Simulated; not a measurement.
**WAu: single point with PBE**

WAu:

```
W Au
1.0
     0.00000    2.74798    2.74798
     2.74798    0.00000    2.74798
     2.74798    2.74798    0.00000
W Au
1 1
Direct
  0.00000 0.00000 0.00000
  0.75000 0.75000 0.75000
```

The cell was built by a generator and needn't be a form met in nature.

* Program: an electronic-structure code
* Task: single point
* Functional: PBE
* Potentials or basis: built-in PAW
* Cutoff: 420 eV (not typed: the program's choice for these potentials)
* k mesh: 8 × 8 × 8
* Occupations: gaussian, width 0.015 eV
* Spin: no spin polarisation

* Pressure: 32.7 GPa
* Band gap on the k mesh: none (metal or under the smearing width)

Levels at points of the mesh, in eV from the Fermi level:
```tsv
k point	band 13	band 14	band 15	band 16	band 17	band 18	band 19	band 20	band 21
(0.00, 0.00, 0.00)	-6.30	-6.30	-0.82	-0.82	-0.82	2.17	2.17	9.25	11.79
(0.00, 0.00, -0.50)	-6.38	-5.54	-2.17	-0.18	-0.18	1.86	1.86	2.66	8.89
(0.00, -0.50, -0.50)	-5.67	-4.17	-3.16	0.42	1.51	2.03	2.03	3.72	3.77
```

Wall time 1.1 s on 2 threads of Arm Neoverse V2, on a shared host, peak memory 0.31 GiB.

Caveat: the pressure on the cell as given is tens of GPa. The run has no spin-orbit coupling, so splittings on Au, W are missing.
